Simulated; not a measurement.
# Pt3Se2: one candidate of a structure search, part 3 of 3

The task: take a trial cell of Pt3Se2 to zero force and stress.

DFT PBE, scalar-relativistic, plane waves, PAW. Earlier steps stand in the parts before.

## 6. Final relaxation

The end of the coarse run is made exact in the group found at a tolerance of 0.06 Å and reduced to its primitive cell.

Input file input.yaml:

```yaml
crystal:
  lattice:
    - [4.9020446798, 0.0, 0.0]
    - [0.0, 4.9020446798, 0.0]
    - [0.0, 0.0, 4.7437635558]
  atoms:
    - { symbol: Pt, position: [0.0, 0.0, 0.5] }
    - { symbol: Pt, position: [0.0, 0.5, 0.0] }
    - { symbol: Pt, position: [0.5, 0.0, 0.0] }
    - { symbol: Se, position: [0.0, 0.5, 0.5] }
    - { symbol: Se, position: [0.5, 0.0, 0.5] }
basis:
  ecutwfc: 420
kpoints:
  mp_grid: { grid: [8, 8, 8] }
hamiltonian:
  xc: pbe
scf:
  occupations: { method: gaussian, width: 0.1 }
output:
  forces: true
  stress: true
  eigenvalues: true
  write_density: true
  write_potential: true
  elf: true
  volumetric_format: npy
relax:
  adjacent_minimum: "off"
  f_tol: 0.01
  max_steps: 80
  cell: { stress_tol: 0.05 }
```

Run with:

```console
$ dft run input.yaml --threads 1 --pin off --max-ram 2560MiB --backend cpu --events-out ev --progress --plain --runs-dir out
```

Log:

```text
Warning: RAYON_NUM_THREADS=1 ignored (pool sized by the plan → 1); use --threads N
Engine: dft, aarch64-unknown-linux-gnu
Pseudopotentials: kind: paw
Pseudopotential: Pt, paw, valence charge 18, recommended cutoff 420 eV (normal), Pt.paw
Pseudopotential: Se, paw, valence charge 16, recommended cutoff 420 eV (normal), Se.paw
Functional definition: PBE
  parameter kappa = 0.804
  parameter beta = 0.06672455060314922
  exchange = pbe_x(kappa = kappa, mu = beta*pi^2/3)
  correlation = pbe_c(beta = beta)
Crystal: 5 atoms, lattice volume = 113.993 Å³
Basis set: ecut = 420 eV, 2227 PW (Γ), exchange–correlation on 72×72×64 points (8 copies of the dense FFT grid, shifted against one another)
Bands: 52, of which v1, the nominal top of the filled ones, is band 43 counted from 1 (42 counted from 0)
Symmetry: 16 space group operations
Space group: P4/mmm (ITA 123), of the structure as read, at distance tolerance 4.8e-5 Å
k-points: 75 of 512
Non-local potential: Pt, projectors of the file, l = 0: 3, l = 1: 2, l = 2: 2, l = 3: 1
Non-local potential: Se, projectors of the file, l = 0: 2, l = 1: 2, l = 2: 3, l = 3: 1
PAW form: soft (Blöchl's): semilocal exchange-correlation on the pseudo side does not see the compensation charge
PAW one-centre angular grid: Pt, 590 points (default); XC on 64 Gauss nodes
PAW one-centre angular grid: Se, 590 points (default); XC on 64 Gauss nodes
Initial density: superposition of atomic densities (neutral atoms: chi_scale 0, normalization atom), corrected by the library's trained network
Initial wavefunctions: pseudopotential atomic-orbital guess
Functional: x = pbe(κ = 0.804, μ = 0.2195149727645171), c = pbe(β = 0.06672455060314922)
SCF iter   1: F=—  HF=-48504.504842 eV  |F-HF|=—  |Δ(HF+E_count)|=         —  Δρ=1.22e-2  dr2=1.98e-1  ethr=1.77e-3  ⟨swp⟩=5.8  Hψ=13913  notcnv=0  defer=48
preconditioner: auto → LDOS  [metal: Δε(μ)=0.017 eV  Ē_g=8.393 eV  σ=0.100 eV  W_gap=0.10  n_scr=30 (ndim 8)  ℏωp=22.5 eV  f_vac=0.079  D(μ)=4.19/eV (n_scr^D=30)  β→1.0]
SCF iter   2: F=—  HF=-48504.479283 eV  |F-HF|=—  |Δ(HF+E_count)|=   2.56e-2  Δρ=3.70e-3  dr2=2.96e-2  ethr=2.30e-4  ⟨swp⟩=2.0  Hψ=4717  notcnv=0  defer=144
SCF iter   3: F=—  HF=-48504.475830 eV  |F-HF|=—  |Δ(HF+E_count)|=   3.45e-3  Δρ=2.11e-3  dr2=3.77e-3  ethr=3.45e-5  ⟨swp⟩=2.0  Hψ=4990  notcnv=0  defer=144
SCF iter   4: F=—  HF=-48504.474678 eV  |F-HF|=—  |Δ(HF+E_count)|=   1.15e-3  Δρ=4.07e-4  dr2=2.80e-4  ethr=4.38e-6  ⟨swp⟩=2.0  Hψ=6685  notcnv=0  defer=144
SCF iter   5: F=—  HF=-48504.474627 eV  |F-HF|=—  |Δ(HF+E_count)|=   5.10e-5  Δρ=1.04e-4  dr2=1.27e-5  ethr=3.26e-7  ⟨swp⟩=2.0  Hψ=5779  notcnv=0  defer=144
SCF iter   6: F=—  HF=-48504.474602 eV  |F-HF|=—  |Δ(HF+E_count)|=   2.48e-5  Δρ=2.48e-5  dr2=1.24e-6  ethr=1.48e-8  ⟨swp⟩=2.0  Hψ=5975  notcnv=0  defer=144
SCF iter   7: F=—  HF=-48504.474602 eV  |F-HF|=—  |Δ(HF+E_count)|=   2.78e-7  Δρ=8.59e-6  dr2=1.11e-7  ethr=1.44e-9  ⟨swp⟩=2.0  Hψ=5278  notcnv=0  defer=144
SCF iter   8: F=-48504.474602 eV  HF=-48504.474602 eV  |F-HF|=1.23e-9  |Δ(HF+E_count)|=   1.61e-9  Δρ=1.73e-6  dr2=3.37e-9  ethr=1.16e-10  ⟨swp⟩=12.7  Hψ=25172  notcnv=0
SCF 1 converged in 8 iterations: F = -48504.474602 eV  dr2 = 3.37e-9
relax step   1: F+E_penalty+E_count = -48504.47460206 eV  Δ(F+E_penalty+E_count) = +0.000e0 eV  max|allowed force component| = 6.927e-28 eV/Å  Δτ_max = 0.0000 Å  P = -0.166 GPa  Ω = 113.993 Å³  (8 SCF iters, dr2 threshold 1.00e-7 eV, accepted)
Crystal: 5 atoms, lattice volume = 114.047 Å³
Initial density: handed on by an earlier stage of this run
Initial wavefunctions: those handed on with the density
iter 1 solved again at ethr=4.71e-7 eV; its pass at ethr=3.10e-3 eV (dr2=4.05e-4 eV) is discarded
SCF iter   1: F=—  HF=-48504.476439 eV  |F-HF|=—  |Δ(HF+E_count)|=         —  Δρ=5.65e-4  dr2=2.85e-4  ethr=4.71e-7  ⟨swp⟩=2.8  Hψ=15954  notcnv=0
preconditioner: auto → LDOS  [metal: Δε(μ)=0.009 eV  Ē_g=8.406 eV  σ=0.100 eV  W_gap=0.05  n_scr=30 (ndim 8)  ℏωp=22.5 eV  f_vac=0.077  D(μ)=4.45/eV (n_scr^D=30)  β→1.0]
SCF iter   2: F=—  HF=-48504.476374 eV  |F-HF|=—  |Δ(HF+E_count)|=   6.59e-5  Δρ=1.69e-4  dr2=2.06e-5  ethr=3.32e-7  ⟨swp⟩=2.2  Hψ=5446  notcnv=0
SCF iter   3: F=—  HF=-48504.476368 eV  |F-HF|=—  |Δ(HF+E_count)|=   5.47e-6  Δρ=6.76e-5  dr2=5.95e-6  ethr=2.40e-8  ⟨swp⟩=2.0  Hψ=7069  notcnv=0
SCF iter   4: F=—  HF=-48504.476367 eV  |F-HF|=—  |Δ(HF+E_count)|=   1.35e-6  Δρ=2.39e-5  dr2=9.13e-7  ethr=6.92e-9  ⟨swp⟩=2.0  Hψ=6242  notcnv=0
SCF iter   5: F=-48504.476367 eV  HF=-48504.476367 eV  |F-HF|=3.36e-8  |Δ(HF+E_count)|=   1.72e-7  Δρ=5.17e-6  dr2=4.50e-8  ethr=5.81e-10  ⟨swp⟩=8.4  Hψ=23845  notcnv=0
SCF 2 converged in 5 iterations: F = -48504.476367 eV  dr2 = 4.50e-8
relax step   2: F+E_penalty+E_count = -48504.47636654 eV  Δ(F+E_penalty+E_count) = -1.764e-3 eV  max|allowed force component| = 1.906e-29 eV/Å  Δτ_max = 0.0000 Å  P = +0.016 GPa  Ω = 114.047 Å³  energy of the carried Pulay correction = +6.926e-6 eV  (5 SCF iters, dr2 threshold 5.00e-7 eV, accepted)
Crystal: 5 atoms, lattice volume = 114.265 Å³
iter 1 solved again at ethr=1.36e-7 eV; its pass at ethr=3.10e-3 eV (dr2=1.17e-4 eV) is discarded
SCF iter   1: F=—  HF=-48504.476529 eV  |F-HF|=—  |Δ(HF+E_count)|=         —  Δρ=3.07e-4  dr2=1.07e-4  ethr=1.36e-7  ⟨swp⟩=2.9  Hψ=15589  notcnv=0
preconditioner: auto → LDOS  [metal: Δε(μ)=0.011 eV  Ē_g=8.402 eV  σ=0.100 eV  W_gap=0.06  n_scr=30 (ndim 8)  ℏωp=22.5 eV  f_vac=0.078  D(μ)=4.46/eV (n_scr^D=30)  β→1.0]
SCF iter   2: F=—  HF=-48504.476490 eV  |F-HF|=—  |Δ(HF+E_count)|=   3.87e-5  Δρ=9.87e-5  dr2=6.52e-6  ethr=1.25e-7  ⟨swp⟩=2.0  Hψ=4953  notcnv=0
SCF iter   3: F=—  HF=-48504.476489 eV  |F-HF|=—  |Δ(HF+E_count)|=   1.59e-6  Δρ=4.93e-5  dr2=3.15e-6  ethr=7.58e-9  ⟨swp⟩=2.0  Hψ=7137  notcnv=0
SCF iter   4: F=—  HF=-48504.476488 eV  |F-HF|=—  |Δ(HF+E_count)|=   6.30e-7  Δρ=1.37e-5  dr2=3.40e-7  ethr=3.67e-9  ⟨swp⟩=2.3  Hψ=5210  notcnv=0
SCF iter   5: F=-48504.476488 eV  HF=-48504.476488 eV  |F-HF|=1.12e-8  |Δ(HF+E_count)|=   5.93e-8  Δρ=2.57e-6  dr2=1.01e-8  ethr=1.35e-10  ⟨swp⟩=8.3  Hψ=22943  notcnv=0
SCF 3 converged in 5 iterations: F = -48504.476488 eV  dr2 = 1.01e-8
relax step   3: F+E_penalty+E_count = -48504.47648818 eV  Δ(F+E_penalty+E_count) = -1.216e-4 eV  max|allowed force component| = 1.897e-29 eV/Å  Δτ_max = 0.0000 Å  P = -0.052 GPa  Ω = 114.265 Å³  energy of the carried Pulay correction = -3.340e-5 eV  (5 SCF iters, dr2 threshold 1.16e-7 eV, accepted)
Crystal: 5 atoms, lattice volume = 114.171 Å³
iter 1 solved again at ethr=2.61e-9 eV; its pass at ethr=3.10e-3 eV (dr2=2.24e-6 eV) is discarded
SCF iter   1: F=—  HF=-48504.476543 eV  |F-HF|=—  |Δ(HF+E_count)|=         —  Δρ=4.99e-5  dr2=3.72e-6  ethr=2.61e-9  ⟨swp⟩=3.3  Hψ=16850  notcnv=0
preconditioner: auto → LDOS  [metal: Δε(μ)=0.007 eV  Ē_g=8.404 eV  σ=0.100 eV  W_gap=0.04  n_scr=30 (ndim 8)  ℏωp=22.5 eV  f_vac=0.078  D(μ)=4.45/eV (n_scr^D=30)  β→1.0]
SCF iter   2: F=—  HF=-48504.476520 eV  |F-HF|=—  |Δ(HF+E_count)|=   2.30e-5  Δρ=2.39e-5  dr2=5.73e-7  ethr=2.61e-9  ⟨swp⟩=2.1  Hψ=6414  notcnv=0
SCF iter   3: F=—  HF=-48504.476520 eV  |F-HF|=—  |Δ(HF+E_count)|=   1.28e-7  Δρ=7.25e-6  dr2=8.18e-8  ethr=6.66e-10  ⟨swp⟩=2.0  Hψ=6905  notcnv=0
SCF iter   4: F=—  HF=-48504.476520 eV  |F-HF|=—  |Δ(HF+E_count)|=   1.63e-8  Δρ=2.07e-6  dr2=7.72e-9  ethr=9.51e-11  ⟨swp⟩=2.7  Hψ=5396  notcnv=0
SCF iter   5: F=-48504.476520 eV  HF=-48504.476520 eV  |F-HF|=3.06e-10  |Δ(HF+E_count)|=   1.35e-9  Δρ=3.89e-7  dr2=2.83e-10  ethr=8.95e-12  ⟨swp⟩=6.6  Hψ=18727  notcnv=0
SCF 4 converged in 5 iterations: F = -48504.476520 eV  dr2 = 2.83e-10
relax step   4: F+E_penalty+E_count = -48504.47651974 eV  Δ(F+E_penalty+E_count) = -3.156e-5 eV  max|allowed force component| = 2.059e-29 eV/Å  Δτ_max = 0.0000 Å  P = +0.019 GPa  Ω = 114.171 Å³  energy of the carried Pulay correction = -1.257e-5 eV  (5 SCF iters, dr2 threshold 7.69e-9 eV, accepted)
Initial wavefunctions: pseudopotential atomic-orbital guess (no wavefunctions were taken with the density)
iter 1 solved again at ethr=2.30e-7 eV; its pass at ethr=3.10e-3 eV (dr2=1.98e-4 eV) is discarded
SCF iter   1: F=—  HF=-48504.475715 eV  |F-HF|=—  |Δ(HF+E_count)|=         —  Δρ=1.93e-4  dr2=9.16e-7  ethr=2.30e-7  ⟨swp⟩=3.0  Hψ=22862  notcnv=0
SCF iter   2: F=—  HF=-48504.476523 eV  |F-HF|=—  |Δ(HF+E_count)|=   8.07e-4  Δρ=5.22e-6  dr2=4.22e-8  ethr=1.07e-9  ⟨swp⟩=2.1  Hψ=5614  notcnv=0
SCF iter   3: F=—  HF=-48504.476523 eV  |F-HF|=—  |Δ(HF+E_count)|=   1.55e-8  Δρ=2.81e-6  dr2=5.80e-9  ethr=4.91e-11  ⟨swp⟩=2.0  Hψ=6758  notcnv=0
SCF iter   4: F=—  HF=-48504.476523 eV  |F-HF|=—  |Δ(HF+E_count)|=  4.51e-10  Δρ=5.95e-7  dr2=6.32e-10  ethr=6.74e-12  ⟨swp⟩=2.0  Hψ=6958  notcnv=0
SCF iter   5: F=—  HF=-48504.476523 eV  |F-HF|=—  |Δ(HF+E_count)|=  3.64e-11  Δρ=2.45e-7  dr2=1.11e-10  ethr=1.00e-12  ⟨swp⟩=2.0  Hψ=6097  notcnv=0
SCF iter   6: F=-48504.476523 eV  HF=-48504.476523 eV  |F-HF|=0.00e0  |Δ(HF+E_count)|=  7.28e-12  Δρ=4.72e-8  dr2=4.72e-12  ethr=1.00e-12  ⟨swp⟩=6.6  Hψ=16864  notcnv=0
SCF 5 converged in 6 iterations: F = -48504.476523 eV  dr2 = 4.72e-12
relax step   5: F+E_penalty+E_count = -48504.47652268 eV  Δ(F+E_penalty+E_count) = -2.934e-6 eV  max|allowed force component| = 2.025e-29 eV/Å  Δτ_max = 0.0000 Å  P = +0.019 GPa  Ω = 114.171 Å³  stress off target by 3.57e-2 GPa  SCF on the basis re-selected at this cell (its energy is not comparable with the rows above)  (6 SCF iters)
basis re-selected at this cell: Δ(F+E_penalty+E_count) = -2.934e-6 eV, ΔP = +0.000 GPa vs the last step (what re-selecting the basis moved, of the pressure what is left beyond the Pulay correction that the steps carried, after the strain that the cell walked since its last selection, with what the two solves' SCF thresholds leave and, on support functions, any second-order correction that the steps lacked; it is no measure of the basis error at this ecutwfc). This SCF's stress stands 3.57e-2 GPa from its target on what of the cell is left free (relax.cell.stress_tol is 5.00e-2 GPa) and its largest allowed force component is 2.02e-29 eV/Å (relax.f_tol is 1.00e-2 eV/Å): within both
SCF converged after 6 iterations
Free energy (F): -48504.476523 eV
Harris-Foulkes:  -48504.476523 eV  (|F-HF|=0.00e0)
Internal energy: -48504.454275 eV  (E = F + TS)
E sigma→0 (E₀):  -48504.465399 eV
Entropy (-TS):   -0.022248 eV (-4.450 meV/atom)
Fermi energy:    11.756296 eV
--- Per-component energies (eV) ---
  E_band       = -1650.438615
  E_kinetic    = 2151.795387
  E_local      = -12053.608296  (includes V_loc(G=0)·N_el)
  E_nonlocal   = -582.240736
  E_hartree    = 5183.554478
  E_xc         = -988.699881
  E_vxc        = -1097.988476  (∫ρ·V_xc dr)
  E_paw        = -32190.104831  (= ΣΔE_a)
  E_vpaw       = -435.505067  (= ΣTr[D̂ρ^β])
  E_aug_tail   = -0.000546  (compensation charges beyond the density's cutoff)
  E_ewald      = -10025.149850
  E_smearing   = -0.022248  (= −TS)
  E_closure    = -0.000000  (closes the sum)
  Σ components = -48504.476523   (vs F -48504.476523, Δ=0.00e0)
--- Forces (eV/Å), atoms counted from 1 ---
  atom   1  Pt    -0.00000000    -0.00000000     0.00000000
  atom   2  Pt     0.00000000     0.00000000     0.00000000
  atom   3  Pt    -0.00000000     0.00000000     0.00000000
  atom   4  Se    -0.00000000     0.00000000     0.00000000
  atom   5  Se    -0.00000000     0.00000000     0.00000000
  max |Σ_I F_I| component: 2.50e-29 eV/Å
--- Stress (GPa, compression-positive) ---
        0.010200       0.000000       0.000000
        0.000000       0.010200       0.000000
        0.000000       0.000000       0.035721
  P = ⅓ Tr σ = 0.0187 GPa (0.187 kbar)
--- Band table (eV; the first three rows and the last of 75) ---
  k-point 0: bands = ["-86.2916", "-85.7515", "-85.7510", "-40.7675", "-40.7675", "-40.5192", "-40.5164", "-40.2129", "-39.7844", "-39.7844", "-39.7707", "-39.7707", "-36.8744", "-36.8738", "-36.8443", "-36.8443", "-36.8285", "-36.8254", "-36.7875", "-36.7867", "-36.7743", "-36.7743", "-3.3509", "-2.3738", "7.2349", "7.2349", "7.5850", "7.6556", "7.9670", "7.9670", "8.2205", "8.7606", "8.8782", "8.9367", "9.4651", "9.4795", "9.4795", "9.6195", "10.3328", "10.3328", "10.5840", "10.5840", "10.7925", "11.2233", "11.3044", "12.5280", "13.7104", "15.5450", "17.2858", "17.2858", "18.0056", "19.2457"]
  k-point 1: bands = ["-86.2916", "-85.7515", "-85.7510", "-40.7675", "-40.7675", "-40.5208", "-40.5181", "-40.2130", "-39.7845", "-39.7845", "-39.7707", "-39.7707", "-36.8734", "-36.8727", "-36.8442", "-36.8442", "-36.8285", "-36.8254", "-36.7862", "-36.7854", "-36.7742", "-36.7742", "-3.2816", "-2.2981", "6.7069", "7.0084", "7.0084", "7.5956", "7.7545", "8.1993", "8.1993", "8.2458", "9.1299", "9.1917", "9.1917", "9.3722", "9.5875", "9.6843", "10.4576", "10.4576", "10.8427", "10.9313", "10.9313", "11.2237", "11.7297", "13.2327", "13.5393", "16.0506", "17.0943", "17.0943", "17.7787", "19.4160"]
  k-point 2: bands = ["-86.2916", "-85.7516", "-85.7511", "-40.7675", "-40.7675", "-40.5248", "-40.5223", "-40.2133", "-39.7847", "-39.7847", "-39.7709", "-39.7709", "-36.8710", "-36.8704", "-36.8439", "-36.8439", "-36.8285", "-36.8254", "-36.7830", "-36.7822", "-36.7739", "-36.7739", "-3.1027", "-2.1013", "5.4645", "6.2839", "6.6807", "6.6807", "7.9449", "8.3123", "8.4938", "8.4938", "8.8234", "8.8234", "9.2390", "9.5047", "9.5192", "9.8443", "10.6859", "10.6859", "10.8378", "11.2249", "11.6079", "11.6079", "12.3083", "13.1044", "15.0455", "16.6084", "16.6084", "17.4450", "17.5937", "19.4881"]
  k-point 74: bands = ["-86.2917", "-85.7513", "-85.7513", "-40.7732", "-40.7732", "-40.5288", "-40.5288", "-40.2146", "-39.7862", "-39.7853", "-39.7708", "-39.7695", "-36.8606", "-36.8606", "-36.8433", "-36.8433", "-36.8267", "-36.8267", "-36.7776", "-36.7776", "-36.7738", "-36.7734", "-1.8509", "-1.8509", "3.9115", "4.4081", "4.4081", "5.2212", "5.6738", "8.6431", "8.6431", "8.7857", "8.9010", "9.4779", "9.9638", "9.9638", "10.1076", "10.7090", "10.7090", "11.5235", "11.7972", "12.0323", "12.0941", "12.0941", "13.1257", "13.1976", "16.7028", "18.0674", "18.0674", "20.5837", "20.5837", "21.0718"]
--- Relaxed structure (4 steps of the walk, 4 accepted, 1 SCFs on fresh bases) ---
  F+E_penalty+E_count = -48504.47652268 eV   max|allowed force component| = 2.025e-29 eV/Å   (the final SCF, on the basis selected at the relaxed cell)
  cell:  # Å, volume = 114.1710 Å³
    - [4.915511460590182, -5.841348947832141e-33, -2.3365395791328564e-33]
    - [-5.841348947832141e-33, 4.915511460590182, 1.1682697895664282e-33]
    - [-2.4495201550289647e-33, 1.130547763859522e-33, 4.725181666348004]
  atoms:
    - { symbol: Pt, position: [-1.953010189821785e-34, 1.0546260780159555e-36, 0.5] }
    - { symbol: Pt, position: [2.937944140267526e-34, 0.5, 1.179517706584089e-37] }
    - { symbol: Pt, position: [0.5, -1.6574750912337922e-36, -1.4966989386066202e-37] }
    - { symbol: Se, position: [-1.9527344235667324e-34, 0.5, 0.5] }
    - { symbol: Se, position: [0.5, -1.966812890378981e-36, 0.5] }
```

It took 4.2 min on 1 thread of Arm Neoverse N1, shared host; peak memory 0.59 GiB.

The steps of the relaxation:

| step | E - E(step 1) (eV/cell) | largest force component (eV/Å) | pressure (GPa) | volume (Å³) |
| --- | --- | --- | --- | --- |
| 1 | 0.0000 | 0.0000 | -0.17 | 113.99 |
| 2 | -0.0018 | 0.0000 | 0.02 | 114.05 |
| 3 | -0.0019 | 0.0000 | -0.05 | 114.27 |
| 4 | -0.0019 | 0.0000 | 0.02 | 114.17 |
| 5 | -0.0019 | 0.0000 | 0.02 | 114.17 |

Step 1 is the start. Step 5 repeats the geometry before it on a plane-wave basis chosen anew for that cell, so its energy need not be comparable with the rows above.

|  | before | after | change |
| --- | --- | --- | --- |
| a (Å) | 4.902 | 4.916 | +0.3 % |
| b (Å) | 4.902 | 4.916 | +0.3 % |
| c (Å) | 4.744 | 4.725 | -0.4 % |
| volume (Å³/atom) | 22.80 | 22.83 | +0.2 % |
| shortest distance (Å) | 2.372 | 2.363 | -0.4 % |
| space group (0.01 Å) | P4/mmm | P4/mmm | same |

Forces and stress were held to the start's 16 operations: a distortion of lower symmetry was not tested.

Density in a lattice plane of the grid's cell (edges 4.92 and 4.73 Å, at 0.000 of the third edge), which holds Pt and Se.

Values in e/Å³, 12 rows by 12 columns:
```
 0.04  0.05  0.08  0.25  1.40  5.82  8.33  5.82  1.40  0.25  0.08  0.05
 0.10  0.09  0.09  0.17  0.48  1.39  2.14  1.39  0.48  0.17  0.09  0.09
 0.36  0.28  0.17  0.16  0.28  0.53  0.68  0.53  0.28  0.16  0.17  0.28
 2.31  1.41  0.47  0.27  0.41  0.80  1.14  0.80  0.41  0.27  0.47  1.41
 8.84  5.83  1.30  0.48  0.77  4.06 10.98  4.06  0.77  0.48  1.30  5.83
11.95  8.23  1.98  0.61  1.15 12.29 41.50 12.29  1.15  0.61  1.98  8.23
 8.84  5.83  1.30  0.48  0.77  4.06 10.98  4.06  0.77  0.48  1.30  5.83
 2.31  1.41  0.47  0.27  0.41  0.80  1.14  0.80  0.41  0.27  0.47  1.41
 0.36  0.28  0.17  0.16  0.28  0.53  0.68  0.53  0.28  0.16  0.17  0.28
 0.10  0.09  0.09  0.17  0.48  1.39  2.14  1.39  0.48  0.17  0.09  0.09
 0.04  0.05  0.08  0.25  1.40  5.82  8.33  5.82  1.40  0.25  0.08  0.05
 0.04  0.04  0.08  0.31  2.17  8.46 11.74  8.46  2.17  0.31  0.08  0.04
```
Columns run along the first of these edges and rows up along the second, over one cell in 12 and 12 even steps from the bottom left corner. Atoms in the plane (fractional): Pt at (1.00, 0.50), Pt at (0.50, 1.00), Se at (0.50, 0.50).

ELF in the same plane.

Values, 12 rows by 12 columns:
```
0.08 0.09 0.13 0.25 0.44 0.66 0.68 0.66 0.44 0.25 0.13 0.09
0.18 0.16 0.12 0.18 0.28 0.37 0.39 0.37 0.28 0.18 0.12 0.16
0.28 0.27 0.19 0.16 0.26 0.36 0.38 0.36 0.26 0.16 0.19 0.27
0.49 0.45 0.28 0.26 0.51 0.70 0.76 0.70 0.51 0.26 0.28 0.45
0.65 0.63 0.36 0.35 0.67 0.61 0.43 0.61 0.67 0.35 0.36 0.63
0.66 0.65 0.37 0.39 0.71 0.41 0.11 0.41 0.71 0.39 0.37 0.65
0.65 0.63 0.36 0.35 0.67 0.61 0.43 0.61 0.67 0.35 0.36 0.63
0.49 0.45 0.28 0.26 0.51 0.70 0.76 0.70 0.51 0.26 0.28 0.45
0.28 0.27 0.19 0.16 0.26 0.36 0.38 0.36 0.26 0.16 0.19 0.27
0.18 0.16 0.12 0.18 0.28 0.37 0.39 0.37 0.28 0.18 0.12 0.16
0.08 0.09 0.13 0.25 0.44 0.66 0.68 0.66 0.44 0.25 0.13 0.09
0.05 0.07 0.15 0.26 0.47 0.65 0.66 0.65 0.47 0.26 0.15 0.07
```
Columns run along the first of these edges and rows up along the second, over one cell in 12 and 12 even steps from the bottom left corner. Atoms in the plane (fractional): Pt at (1.00, 0.50), Pt at (0.50, 1.00), Se at (0.50, 0.50).

Both are smooth fields of the valence electrons: close to the nuclei they are not physical.

The highest ELF values outside the cores: 0.81 beside Se, off the lines to its neighbours, 0.8 Å from Se.

## 7. Changing settings: mp_grid.grid [6, 6, 6], mixing.algorithm broyden, mixing.beta 0.5

Input file input.yaml:

```yaml
crystal:
  lattice:
    - [4.9155114606, 0.0, 0.0]
    - [0.0, 4.9155114606, 0.0]
    - [0.0, 0.0, 4.7251816663]
  atoms:
    - { symbol: Pt, position: [0.0, 0.0, 0.5] }
    - { symbol: Pt, position: [0.0, 0.5, 0.0] }
    - { symbol: Pt, position: [0.5, 0.0, 0.0] }
    - { symbol: Se, position: [0.0, 0.5, 0.5] }
    - { symbol: Se, position: [0.5, 0.0, 0.5] }
basis:
  ecutwfc: 420
kpoints:
  mp_grid: { grid: [6, 6, 6] }
hamiltonian:
  xc: pbe
scf:
  occupations: { method: gaussian, width: 0.1 }
  mixing: { algorithm: broyden, beta: 0.5 }
output:
  forces: true
  eigenvalues: true
  stress: true
```

Run with:

```console
$ dft run input.yaml --threads 1 --pin off --max-ram 2560MiB --backend cpu --events-out ev --progress --plain --runs-dir out
```

Log (excerpt; [...] marks lines left out):

```text
Warning: RAYON_NUM_THREADS=1 ignored (pool sized by the plan → 1); use --threads N
[...]
[... 4 set-up lines as earlier in the session ...]
[...]
Crystal: 5 atoms, lattice volume = 114.171 Å³
[...]
  atom   2  Pt     0.00000000    -0.00000000     0.00000000
  atom   3  Pt     0.00000000     0.00000000     0.00000000
  atom   4  Se     0.00000000     0.00000000     0.00000000
  atom   5  Se     0.00000000     0.00000000     0.00000000
[...]
--- Stress (GPa, compression-positive) ---
        0.185003       0.000000       0.000000
        0.000000       0.185003       0.000000
        0.000000       0.000000      -0.282096
  P = ⅓ Tr σ = 0.0293 GPa (0.293 kbar)
--- Band table (eV; the first three rows and the last of 40) ---
[...]
```

Run time: 25 s. Hardware: 1 thread of Arm Neoverse N1, shared host; peak memory 0.45 GiB.

| run | ending | energy change | pressure (GPa) | gap (eV) | force (eV/Å) | cycles | time |
| --- | --- | --- | --- | --- | --- | --- | --- |
| step 6 | converged | 0 | 0.0 | 0.00 | 0.00 | - | 4.2 min |
| variant | converged | -1.5 meV/atom | 0.0 | 0.00 | 0.00 | 8 | 25 s |

Changing the k-point mesh and mixing moves the energy by -1.5 meV/atom. Mixing only sets the path, so the shift comes from the other change. The energy is not variational in the mesh, so the sign tells nothing. The other settings changed steer the path, not the converged energy, so the shift is the mesh's.

## 8. Summary of results

The summary covers parts 1 to 3. Changes of volume or cell count from the first structure of part 1.

| quantity | value |
| --- | --- |
| symmetry at the end (tolerance 0.05 Å) | space group P4/mmm (No. 123) |
| conventional cell | a = 4.916 Å, b = 4.916 Å, c = 4.725 Å, α = 90.00°, β = 90.00°, γ = 90.00° |
| volume | 22.83 Å³/atom |
| energy over the elements | +0.55 eV/atom |
| gap on the mesh | none (metal) |

**Reading.** The space group P4/mmm (No. 123) is kept, and the volume per atom shrinks by 1.1 % from the first guess. The formation energy is positive, so the separate elements lie lower. No finished test with a distortion of lower symmetry is shown, so the end may be a saddle point. The runs treat Pt without spin-orbit coupling. Other magnetic orders were not searched.
